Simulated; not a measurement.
# TePb: how the settings move a single-point run

How sensitive is a single-point run of TePb to its settings? A reference run comes first, then six runs with altered input. The cell is built on a prototype (CsCl type) and needn't be the phase found in nature.

Program: an electronic-structure code. Level of theory: reference: DFT, PBEsol, plane waves, PAW. These are calculated values, not measurements.

1 further run of the same task is left out (it didn't finish).

### 1 The structure to begin with

Symmetry: Pm-3m, No. 221, cubic system. Conventional cell: a = 3.975 Å, b = 3.975 Å, c = 3.975 Å, α = 90.00°, β = 90.00°, γ = 90.00°. Around Pb (site symmetry m-3m) lie 8 Te at 3.44 Å. Te (site symmetry m-3m) has 8 Pb at 3.44 Å as nearest neighbours.

Coordinates:

```cif
data_structure
_symmetry_space_group_name_H-M 'P 1'
_symmetry_Int_Tables_number 1
_cell_length_a 3.9750
_cell_length_b 3.9750
_cell_length_c 3.9750
_cell_angle_alpha 90.000
_cell_angle_beta 90.000
_cell_angle_gamma 90.000
_cell_volume 62.81
loop_
_atom_site_label
_atom_site_type_symbol
_atom_site_fract_x
_atom_site_fract_y
_atom_site_fract_z
_atom_site_occupancy
Pb1 Pb 0.00000 0.00000 0.00000 1
Te1 Te 0.50000 0.50000 0.50000 1
```

### 2 The reference run

input.yaml reads:

```yaml
crystal:
  lattice:
    - [3.9750058231, 0.0, 0.0]
    - [0.0, 3.9750058231, 0.0]
    - [0.0, 0.0, 3.9750058231]
  atoms:
    - { symbol: Pb, position: [0.0, 0.0, 0.0] }
    - { symbol: Te, position: [0.5, 0.5, 0.5] }
kpoints:
  mp_grid: { grid: [4, 4, 4] }
hamiltonian:
  xc: pbesol
scf:
  occupations: { method: fermi_dirac, width: 0.02 }
  n_extra_bands: 4
output:
  forces: true
  stress: true
  eigenvalues: true
```

Run with:

```bash
$ dft run input.yaml --threads 4 --pin off --max-ram 3686MiB --backend cpu --events-out ev --progress --plain --runs-dir out
```

From the output:

```text
[...]
Basis set: ecut = 420 eV, 1237 PW (Γ), exchange–correlation on 54×54×54 points (8 copies of the dense FFT grid, shifted against one another)
[...]
k-points: 10 of 64
[...]
SCF iter   1: F=—  HF=-18656.647554 eV  |F-HF|=—  |Δ(HF+E_count)|=         —  Δρ=1.87e-3  dr2=1.57e-3  ethr=1.77e-3  ⟨swp⟩=7.9  Hψ=1052  notcnv=0
preconditioner: auto → Kerker (q_TF=auto, 2.412 Å⁻¹)  [metal: Δε(μ)=0.033 eV  Ē_g=14.683 eV  σ=0.020 eV  W_gap=0.39  n_scr=18 (ndim 8)  ℏωp=21.0 eV  f_vac=0.000  D(μ)=8.04/eV (n_scr^D=122)]
SCF iter   2: F=—  HF=-18656.645395 eV  |F-HF|=—  |Δ(HF+E_count)|=   2.16e-3  Δρ=1.09e-3  dr2=5.94e-4  ethr=5.24e-6  ⟨swp⟩=2.2  Hψ=406  notcnv=0
[...]
SCF iter   5: F=—  HF=-18656.645260 eV  |F-HF|=—  |Δ(HF+E_count)|=   2.17e-8  Δρ=3.85e-5  dr2=9.88e-7  ethr=4.11e-8  ⟨swp⟩=2.0  Hψ=292  notcnv=0
SCF iter   6: F=-18656.645259 eV  HF=-18656.645259 eV  |F-HF|=8.46e-8  |Δ(HF+E_count)|=   3.79e-7  Δρ=1.08e-5  dr2=8.48e-8  ethr=3.33e-10  ⟨swp⟩=4.6  Hψ=972  notcnv=0
[...]
SCF converged after 6 iterations
Free energy (F): -18656.645259 eV
[...]
E sigma→0 (E₀):  -18656.640705 eV
[...]
Fermi energy:    9.853050 eV
[...]
  P = ⅓ Tr σ = -1.3772 GPa (-13.772 kbar)
[...]
```

Run time: 0.63 s. Hardware: 4 threads of Intel Xeon Platinum 8488C (Sapphire Rapids), shared host; peak memory 0.39 GiB.

### 3 Changing settings: ecutwfc 300

input.yaml: that of step 2 with these lines changed.

```diff
@@ -19 +19,3 @@
   eigenvalues: true
+basis:
+  ecutwfc: 300
```

Run with:

```bash
$ dft run input.yaml --threads 4 --pin off --max-ram 3686MiB --backend cpu --events-out ev --progress --plain --runs-dir out
```

The program printed:

```text
Warning: basis.ecutwfc = 300 eV is below the records' recommended 420 eV, and the density's cutoff is lower with it unless basis.ecutrho_ratio is high enough to keep the records' density cutoff: compare with a run at a higher cutoff
Warning: RAYON_NUM_THREADS=4 ignored (pool sized by the plan → 4); use --threads N
scf.n_extra_bands = 4 over 15 filled bands (N_el = 30.0): the run solves 19 bands
Engine: dft, x86_64-unknown-linux-gnu
Pseudopotentials: kind: paw
Pseudopotential: Pb, paw, valence charge 14, recommended cutoff 420 eV (normal), Pb.paw
Pseudopotential: Te, paw, valence charge 16, recommended cutoff 420 eV (normal), Te.paw
Functional definition: PBEsol
  exchange = pbesol_x
  correlation = pbesol_c
Crystal: 2 atoms, lattice volume = 62.808 Å³
Basis set: ecut = 300 eV, 739 PW (Γ), exchange–correlation on 48×48×48 points (8 copies of the dense FFT grid, shifted against one another)
Bands: 19, of which v1, the nominal top of the filled ones, is band 15 counted from 1 (14 counted from 0)
Symmetry: 48 space group operations
Space group: Pm-3m (ITA 221), of the structure as read, at distance tolerance 4.0e-5 Å
k-points: 10 of 64
Non-local potential: Pb, projectors of the file, l = 0: 2, l = 1: 2, l = 2: 2, l = 3: 2
Non-local potential: Te, projectors of the file, l = 0: 2, l = 1: 2, l = 2: 2, l = 3: 2
PAW form: soft (Blöchl's): semilocal exchange-correlation on the pseudo side does not see the compensation charge
PAW frozen core: Pb, regenerated for the run's functional, and the local potential with it (the file was generated under x = pbe(κ = 0.804, μ = 0.2195149727645171), c = pbe(β = 0.06672455060314922))
PAW frozen core: Te, regenerated for the run's functional, and the local potential with it (the file was generated under x = pbe(κ = 0.804, μ = 0.2195149727645171), c = pbe(β = 0.06672455060314922))
PAW one-centre angular grid: Pb, 590 points (default); XC on 64 Gauss nodes
PAW one-centre angular grid: Te, 590 points (default); XC on 64 Gauss nodes
Initial density: superposition of atomic densities (neutral atoms: chi_scale 0, normalization atom), corrected by the library's trained network
Initial wavefunctions: pseudopotential atomic-orbital guess
Functional: x = pbesol(κ = 0.804, μ = 0.12345679012345678), c = pbesol(β = 0.046)
SCF iter   1: F=—  HF=-18656.549356 eV  |F-HF|=—  |Δ(HF+E_count)|=         —  Δρ=3.74e-3  dr2=4.44e-3  ethr=1.77e-3  ⟨swp⟩=7.4  Hψ=1016  notcnv=0
preconditioner: auto → Kerker (q_TF=auto, 2.412 Å⁻¹)  [metal: Δε(μ)=0.034 eV  Ē_g=14.687 eV  σ=0.020 eV  W_gap=0.40  n_scr=18 (ndim 8)  ℏωp=21.0 eV  f_vac=0.000  D(μ)=7.96/eV (n_scr^D=122)]
SCF iter   2: F=—  HF=-18656.545595 eV  |F-HF|=—  |Δ(HF+E_count)|=   3.76e-3  Δρ=1.82e-3  dr2=1.01e-3  ethr=1.48e-5  ⟨swp⟩=2.9  Hψ=455  notcnv=0
SCF iter   3: F=—  HF=-18656.545187 eV  |F-HF|=—  |Δ(HF+E_count)|=   4.08e-4  Δρ=1.88e-4  dr2=1.04e-5  ethr=3.38e-6  ⟨swp⟩=2.0  Hψ=365  notcnv=0
SCF iter   4: F=—  HF=-18656.545242 eV  |F-HF|=—  |Δ(HF+E_count)|=   5.52e-5  Δρ=9.37e-5  dr2=7.40e-6  ethr=3.47e-8  ⟨swp⟩=2.0  Hψ=340  notcnv=0
SCF iter   5: F=—  HF=-18656.545245 eV  |F-HF|=—  |Δ(HF+E_count)|=   2.15e-6  Δρ=5.18e-5  dr2=3.11e-6  ethr=2.47e-8  ⟨swp⟩=2.0  Hψ=232  notcnv=0
SCF iter   6: F=—  HF=-18656.545244 eV  |F-HF|=—  |Δ(HF+E_count)|=   3.07e-7  Δρ=1.40e-5  dr2=1.93e-7  ethr=1.04e-8  ⟨swp⟩=1.3  Hψ=193  notcnv=0
SCF iter   7: F=-18656.545244 eV  HF=-18656.545244 eV  |F-HF|=1.05e-8  |Δ(HF+E_count)|=   7.76e-8  Δρ=3.32e-6  dr2=1.31e-8  ethr=3.33e-10  ⟨swp⟩=4.5  Hψ=678  notcnv=0
SCF 1 converged in 7 iterations: F = -18656.545244 eV  dr2 = 1.31e-8
SCF converged after 7 iterations
Free energy (F): -18656.545244 eV
Harris-Foulkes:  -18656.545244 eV  (|F-HF|=1.05e-8)
Internal energy: -18656.536172 eV  (E = F + TS)
E sigma→0 (E₀):  -18656.540708 eV
Entropy (-TS):   -0.009072 eV (-4.536 meV/atom)
Fermi energy:    9.855629 eV
--- Per-component energies (eV) ---
  E_band       = -290.242249
  E_kinetic    = 469.654926
  E_local      = -2176.805709  (includes V_loc(G=0)·N_el)
  E_nonlocal   = 42.876347
  E_hartree    = 1161.975220
  E_xc         = -342.872049
  E_vxc        = -237.360942  (∫ρ·V_xc dr)
  E_paw        = -14838.185570  (= ΣΔE_a)
  E_vpaw       = -712.551679  (= ΣTr[D̂ρ^β])
  E_aug_tail   = -0.001865  (compensation charges beyond the density's cutoff)
  E_ewald      = -2973.614403
  E_core_change = 0.436932  (= ΣΔE_core)
  E_smearing   = -0.009072  (= −TS)
  E_closure    = -0.000000  (closes the sum)
  Σ components = -18656.545244   (vs F -18656.545244, Δ=0.00e0)
--- Forces (eV/Å), atoms counted from 1 ---
  atom   1  Pb    -0.00000000     0.00000000     0.00000000
  atom   2  Te     0.00000000    -0.00000000    -0.00000000
  max |Σ_I F_I| component: 5.52e-30 eV/Å
--- Stress (GPa, compression-positive) ---
       -1.333394      -0.000000       0.000000
        0.000000      -1.333394      -0.000000
        0.000000       0.000000      -1.333394
  P = ⅓ Tr σ = -1.3334 GPa (-13.334 kbar)
--- Band table (eV; the first three rows and the last of 10) ---
  k-point 0: bands = ["-26.5046", "-26.5046", "-26.5002", "-26.5002", "-26.5002", "-7.3530", "-7.3530", "-7.2619", "-7.2619", "-7.2619", "-2.5309", "3.0348", "8.1726", "8.1726", "8.1726", "13.7206", "13.7206", "15.1347", "15.1347"]
  k-point 1: bands = ["-26.5047", "-26.5009", "-26.5009", "-26.4998", "-26.4996", "-7.3512", "-7.3137", "-7.2760", "-7.2760", "-7.2606", "-2.0312", "2.0256", "8.0751", "8.7262", "8.7262", "12.3943", "13.7180", "13.7180", "14.1707"]
  k-point 2: bands = ["-26.5046", "-26.5018", "-26.5018", "-26.5004", "-26.4989", "-7.3491", "-7.2902", "-7.2902", "-7.2772", "-7.2602", "-1.1248", "0.6115", "9.0549", "9.6535", "9.6535", "9.9279", "12.0874", "12.0874", "15.0756"]
  k-point 9: bands = ["-26.5015", "-26.5015", "-26.5015", "-26.4941", "-26.4941", "-7.3205", "-7.3205", "-7.3205", "-7.2279", "-7.2279", "0.0428", "2.6063", "7.2524", "7.2524", "7.2524", "8.6248", "8.6248", "8.6248", "23.4741"]
```

Run time: 0.58 s. Hardware: 4 threads of Intel Xeon Platinum 8488C (Sapphire Rapids), shared host; peak memory 0.36 GiB.

Changing the cutoff moves the energy by +50.0 meV/atom. The lower cutoff gives the higher energy: the smaller basis describes the state less well. The log warns that the cutoff is under what these potentials recommend, so the shift is basis error.

### 4 Changed: occupations.width 0.001

input.yaml: that of step 2 with these lines changed.

```diff
@@ -13,3 +13,3 @@
 scf:
-  occupations: { method: fermi_dirac, width: 0.02 }
+  occupations: { method: fermi_dirac, width: 0.001 }
   n_extra_bands: 4
```

Run with:

```bash
$ dft run input.yaml --threads 4 --pin off --max-ram 3686MiB --backend cpu --events-out ev --progress --plain --runs-dir out
```

The program printed:

```text
Warning: RAYON_NUM_THREADS=4 ignored (pool sized by the plan → 4); use --threads N
scf.n_extra_bands = 4 over 15 filled bands (N_el = 30.0): the run solves 19 bands
[... 7 set-up lines as earlier in the session ...]
Crystal: 2 atoms, lattice volume = 62.808 Å³
Basis set: ecut = 420 eV, 1237 PW (Γ), exchange–correlation on 54×54×54 points (8 copies of the dense FFT grid, shifted against one another)
Bands: 19, of which v1, the nominal top of the filled ones, is band 15 counted from 1 (14 counted from 0)
[... 2 set-up lines as earlier in the session ...]
k-points: 10 of 64
[... 10 set-up lines as earlier in the session ...]
SCF iter   1: F=—  HF=-18656.642074 eV  |F-HF|=—  |Δ(HF+E_count)|=         —  Δρ=3.62e-3  dr2=1.92e-2  ethr=1.77e-3  ⟨swp⟩=8.0  Hψ=1057  notcnv=0
preconditioner: auto → Resta (q_TF=auto, 2.412 Å⁻¹)  ε∞=3.0  [insulator: Δε(μ)=0.033 eV  Ē_g=14.683 eV  σ=0.001 eV  W_gap=1.00  n_scr=18 (ndim 8)  ℏωp=21.0 eV  f_vac=0.000  D(μ)=0.00/eV (n_scr^D=0)  ε∞_Penn≈3.0]
SCF iter   2: F=—  HF=-18656.650651 eV  |F-HF|=—  |Δ(HF+E_count)|=   8.58e-3  Δρ=1.02e-2  dr2=2.03e-1  ethr=6.41e-5  ⟨swp⟩=3.0  Hψ=362  notcnv=0  defer=1
SCF iter   3: F=—  HF=-18656.638747 eV  |F-HF|=—  |Δ(HF+E_count)|=   1.19e-2  Δρ=2.83e-3  dr2=1.43e-2  ethr=6.41e-5  ⟨swp⟩=2.4  Hψ=253  notcnv=0  defer=1
SCF iter   4: F=—  HF=-18656.637313 eV  |F-HF|=—  |Δ(HF+E_count)|=   1.43e-3  Δρ=8.57e-4  dr2=1.46e-3  ethr=4.78e-5  ⟨swp⟩=1.0  Hψ=189  notcnv=0  defer=1
SCF iter   5: F=—  HF=-18656.637585 eV  |F-HF|=—  |Δ(HF+E_count)|=   2.72e-4  Δρ=4.83e-3  dr2=4.53e-2  ethr=4.85e-6  ⟨swp⟩=1.9  Hψ=217  notcnv=0  defer=1  recentre
SCF iter   6: F=—  HF=-18656.637916 eV  |F-HF|=—  |Δ(HF+E_count)|=   3.31e-4  Δρ=2.46e-3  dr2=1.17e-2  ethr=4.85e-6  ⟨swp⟩=2.0  Hψ=226  notcnv=0  defer=1
SCF iter   7: F=—  HF=-18656.637386 eV  |F-HF|=—  |Δ(HF+E_count)|=   5.31e-4  Δρ=1.66e-3  dr2=5.29e-3  ethr=4.85e-6  ⟨swp⟩=1.0  Hψ=189  notcnv=0  defer=1
SCF iter   8: F=—  HF=-18656.637705 eV  |F-HF|=—  |Δ(HF+E_count)|=   3.20e-4  Δρ=5.76e-3  dr2=6.42e-2  ethr=4.85e-6  ⟨swp⟩=1.0  Hψ=189  notcnv=0  defer=1  recentre
SCF iter   9: F=—  HF=-18656.637370 eV  |F-HF|=—  |Δ(HF+E_count)|=   3.35e-4  Δρ=2.47e-3  dr2=1.18e-2  ethr=4.85e-6  ⟨swp⟩=1.0  Hψ=189  notcnv=0  defer=1
SCF iter  10: F=—  HF=-18656.637297 eV  |F-HF|=—  |Δ(HF+E_count)|=   7.30e-5  Δρ=6.59e-4  dr2=8.38e-4  ethr=4.85e-6  ⟨swp⟩=1.0  Hψ=189  notcnv=0  defer=1
SCF iter  11: F=—  HF=-18656.637288 eV  |F-HF|=—  |Δ(HF+E_count)|=   9.38e-6  Δρ=1.54e-4  dr2=4.60e-5  ethr=2.79e-6  ⟨swp⟩=1.0  Hψ=189  notcnv=0  defer=1
SCF iter  12: F=—  HF=-18656.637312 eV  |F-HF|=—  |Δ(HF+E_count)|=   2.37e-5  Δρ=4.05e-6  dr2=1.22e-8  ethr=3.33e-10  ⟨swp⟩=3.8  Hψ=702  notcnv=0
SCF iter  13: F=—  HF=-18656.637312 eV  |F-HF|=—  |Δ(HF+E_count)|=   1.27e-8  Δρ=2.49e-5  dr2=1.19e-6  ethr=4.07e-11  ⟨swp⟩=1.0  Hψ=189  notcnv=0  recentre
SCF iter  14: F=—  HF=-18656.637312 eV  |F-HF|=—  |Δ(HF+E_count)|=   3.05e-9  Δρ=1.80e-5  dr2=6.26e-7  ethr=4.07e-11  ⟨swp⟩=2.0  Hψ=220  notcnv=0
SCF iter  15: F=-18656.637312 eV  HF=-18656.637312 eV  |F-HF|=2.60e-8  |Δ(HF+E_count)|=   5.46e-9  Δρ=4.04e-6  dr2=3.15e-8  ethr=4.07e-11  ⟨swp⟩=2.0  Hψ=461  notcnv=0
SCF 1 converged in 15 iterations: F = -18656.637312 eV  dr2 = 3.15e-8
SCF converged after 15 iterations
Free energy (F): -18656.637312 eV
Harris-Foulkes:  -18656.637312 eV  (|F-HF|=2.60e-8)
Internal energy: -18656.636939 eV  (E = F + TS)
E sigma→0 (E₀):  -18656.637126 eV
Entropy (-TS):   -0.000372 eV (-0.186 meV/atom)
Fermi energy:    9.861638 eV
--- Per-component energies (eV) ---
  E_band       = -289.143677
  E_kinetic    = 468.030917
  E_local      = -2177.188469  (includes V_loc(G=0)·N_el)
  E_nonlocal   = 44.137136
  E_hartree    = 1162.762531
  E_xc         = -342.578464
  E_vxc        = -237.009409  (∫ρ·V_xc dr)
  E_paw        = -14838.622990  (= ΣΔE_a)
  E_vpaw       = -712.641964  (= ΣTr[D̂ρ^β])
  E_aug_tail   = -0.000129  (compensation charges beyond the density's cutoff)
  E_ewald      = -2973.614403
  E_core_change = 0.436932  (= ΣΔE_core)
  E_smearing   = -0.000372  (= −TS)
  E_closure    = -0.000000  (closes the sum)
  Σ components = -18656.637312   (vs F -18656.637312, Δ=0.00e0)
--- Forces (eV/Å), atoms counted from 1 ---
  atom   1  Pb    -0.00000000     0.00000000     0.00000000
  atom   2  Te     0.00000000     0.00000000     0.00000000
  max |Σ_I F_I| component: 1.24e-29 eV/Å
--- Stress (GPa, compression-positive) ---
       -1.229487       0.000000       0.000000
       -0.000000      -1.229487       0.000000
        0.000000       0.000000      -1.229487
  P = ⅓ Tr σ = -1.2295 GPa (-12.295 kbar)
--- Band table (eV; the first three rows and the last of 10) ---
  k-point 0: bands = ["-26.3997", "-26.3997", "-26.3971", "-26.3971", "-26.3971", "-7.3563", "-7.3563", "-7.2655", "-7.2655", "-7.2655", "-2.5146", "3.0391", "8.1840", "8.1840", "8.1840", "13.7240", "13.7240", "15.1291", "15.1291"]
  k-point 1: bands = ["-26.3996", "-26.3976", "-26.3976", "-26.3975", "-26.3970", "-7.3544", "-7.3187", "-7.2796", "-7.2796", "-7.2646", "-2.0124", "2.0273", "8.0846", "8.7404", "8.7404", "12.3935", "13.7096", "13.7096", "14.1746"]
  k-point 2: bands = ["-26.3996", "-26.3981", "-26.3981", "-26.3970", "-26.3953", "-7.3525", "-7.2936", "-7.2936", "-7.2814", "-7.2637", "-1.0934", "0.6009", "9.0686", "9.6764", "9.6764", "9.9245", "12.0722", "12.0722", "15.0839"]
  k-point 9: bands = ["-26.3991", "-26.3991", "-26.3991", "-26.3930", "-26.3930", "-7.3246", "-7.3246", "-7.3246", "-7.2335", "-7.2335", "0.0806", "2.5886", "7.2698", "7.2698", "7.2698", "8.6123", "8.6123", "8.6123", "23.4844"]
```

It took 0.86 s on 4 threads of Intel Xeon Platinum 8488C (Sapphire Rapids), shared host; peak memory 0.36 GiB.

Changing the smearing moves the energy by +1.8 meV/atom (σ→0 values). Cost: 15 SCF cycles against 6.

### 5 Changing settings: occupations.width 0.2

input.yaml: that of step 2 with these lines changed.

```diff
@@ -13,3 +13,3 @@
 scf:
-  occupations: { method: fermi_dirac, width: 0.02 }
+  occupations: { method: fermi_dirac, width: 0.2 }
   n_extra_bands: 4
```

Run with:

```bash
$ dft run input.yaml --threads 4 --pin off --max-ram 3686MiB --backend cpu --events-out ev --progress --plain --runs-dir out
```

The program printed:

```text
Warning: RAYON_NUM_THREADS=4 ignored (pool sized by the plan → 4); use --threads N
scf.n_extra_bands = 4 over 15 filled bands (N_el = 30.0): the run solves 19 bands
[... 7 set-up lines as earlier in the session ...]
Crystal: 2 atoms, lattice volume = 62.808 Å³
Basis set: ecut = 420 eV, 1237 PW (Γ), exchange–correlation on 54×54×54 points (8 copies of the dense FFT grid, shifted against one another)
Bands: 19, of which v1, the nominal top of the filled ones, is band 15 counted from 1 (14 counted from 0)
[... 2 set-up lines as earlier in the session ...]
k-points: 10 of 64
[... 10 set-up lines as earlier in the session ...]
SCF iter   1: F=—  HF=-18656.775975 eV  |F-HF|=—  |Δ(HF+E_count)|=         —  Δρ=3.91e-3  dr2=2.44e-2  ethr=1.77e-3  ⟨swp⟩=6.4  Hψ=948  notcnv=0
preconditioner: auto → Kerker (q_TF=auto, 2.412 Å⁻¹)  [metal: Δε(μ)=0.033 eV  Ē_g=14.683 eV  σ=0.200 eV  W_gap=0.04  n_scr=18 (ndim 8)  ℏωp=21.0 eV  f_vac=0.000  D(μ)=1.53/eV (n_scr^D=6)]
SCF iter   2: F=—  HF=-18656.769775 eV  |F-HF|=—  |Δ(HF+E_count)|=   6.20e-3  Δρ=2.00e-3  dr2=5.78e-3  ethr=8.14e-5  ⟨swp⟩=1.2  Hψ=274  notcnv=0
SCF iter   3: F=—  HF=-18656.768512 eV  |F-HF|=—  |Δ(HF+E_count)|=   1.26e-3  Δρ=3.58e-4  dr2=9.25e-5  ethr=1.93e-5  ⟨swp⟩=2.5  Hψ=270  notcnv=0
SCF iter   4: F=—  HF=-18656.768528 eV  |F-HF|=—  |Δ(HF+E_count)|=   1.59e-5  Δρ=1.31e-4  dr2=1.16e-5  ethr=3.08e-7  ⟨swp⟩=2.5  Hψ=321  notcnv=0
SCF iter   5: F=—  HF=-18656.768530 eV  |F-HF|=—  |Δ(HF+E_count)|=   1.89e-6  Δρ=3.86e-5  dr2=1.12e-6  ethr=3.88e-8  ⟨swp⟩=1.3  Hψ=196  notcnv=0
SCF iter   6: F=-18656.768530 eV  HF=-18656.768530 eV  |F-HF|=1.46e-8  |Δ(HF+E_count)|=   2.76e-7  Δρ=7.81e-6  dr2=2.57e-8  ethr=3.33e-10  ⟨swp⟩=5.6  Hψ=1076  notcnv=0
SCF 1 converged in 6 iterations: F = -18656.768530 eV  dr2 = 2.57e-8
SCF converged after 6 iterations
Free energy (F): -18656.768530 eV
Harris-Foulkes:  -18656.768530 eV  (|F-HF|=1.46e-8)
Internal energy: -18656.588089 eV  (E = F + TS)
E sigma→0 (E₀):  -18656.678310 eV
Entropy (-TS):   -0.180441 eV (-90.220 meV/atom)
Fermi energy:    9.824226 eV
--- Per-component energies (eV) ---
  E_band       = -290.104165
  E_kinetic    = 467.974763
  E_local      = -2176.050014  (includes V_loc(G=0)·N_el)
  E_nonlocal   = 44.011567
  E_hartree    = 1161.784096
  E_xc         = -342.465362
  E_vxc        = -236.867059  (∫ρ·V_xc dr)
  E_paw        = -14838.665539  (= ΣΔE_a)
  E_vpaw       = -712.738909  (= ΣTr[D̂ρ^β])
  E_aug_tail   = -0.000129  (compensation charges beyond the density's cutoff)
  E_ewald      = -2973.614403
  E_core_change = 0.436932  (= ΣΔE_core)
  E_smearing   = -0.180441  (= −TS)
  E_closure    = -0.000000  (closes the sum)
  Σ components = -18656.768530   (vs F -18656.768530, Δ=0.00e0)
--- Forces (eV/Å), atoms counted from 1 ---
  atom   1  Pb     0.00000000    -0.00000000     0.00000000
  atom   2  Te     0.00000000     0.00000000    -0.00000000
  max |Σ_I F_I| component: 9.53e-31 eV/Å
--- Stress (GPa, compression-positive) ---
       -1.513754       0.000000      -0.000000
       -0.000000      -1.513754       0.000000
       -0.000000       0.000000      -1.513754
  P = ⅓ Tr σ = -1.5138 GPa (-15.138 kbar)
--- Band table (eV; the first three rows and the last of 10) ---
  k-point 0: bands = ["-26.5714", "-26.5714", "-26.5688", "-26.5688", "-26.5688", "-7.2478", "-7.2478", "-7.1591", "-7.1591", "-7.1591", "-2.5644", "3.0464", "8.1356", "8.1356", "8.1356", "13.7073", "13.7073", "15.1338", "15.1338"]
  k-point 1: bands = ["-26.5713", "-26.5693", "-26.5693", "-26.5692", "-26.5688", "-7.2458", "-7.2100", "-7.1734", "-7.1734", "-7.1582", "-2.0709", "2.0386", "8.0498", "8.6841", "8.6841", "12.3861", "13.7191", "13.7191", "14.1549"]
  k-point 2: bands = ["-26.5713", "-26.5698", "-26.5698", "-26.5687", "-26.5670", "-7.2439", "-7.1876", "-7.1876", "-7.1723", "-7.1573", "-1.1943", "0.6519", "9.0218", "9.5893", "9.5893", "9.9364", "12.1113", "12.1113", "15.0471"]
  k-point 9: bands = ["-26.5708", "-26.5708", "-26.5708", "-26.5647", "-26.5647", "-7.2191", "-7.2191", "-7.2191", "-7.1240", "-7.1240", "-0.0391", "2.6698", "7.2002", "7.2002", "7.2002", "8.6436", "8.6436", "8.6436", "23.4310"]
```

Run time: 0.66 s. Hardware: 4 threads of Intel Xeon Platinum 8488C (Sapphire Rapids), shared host; peak memory 0.39 GiB.

Changing the smearing moves the energy by -18.8 meV/atom (σ→0 values).

(Continued in part 2 of 2.)
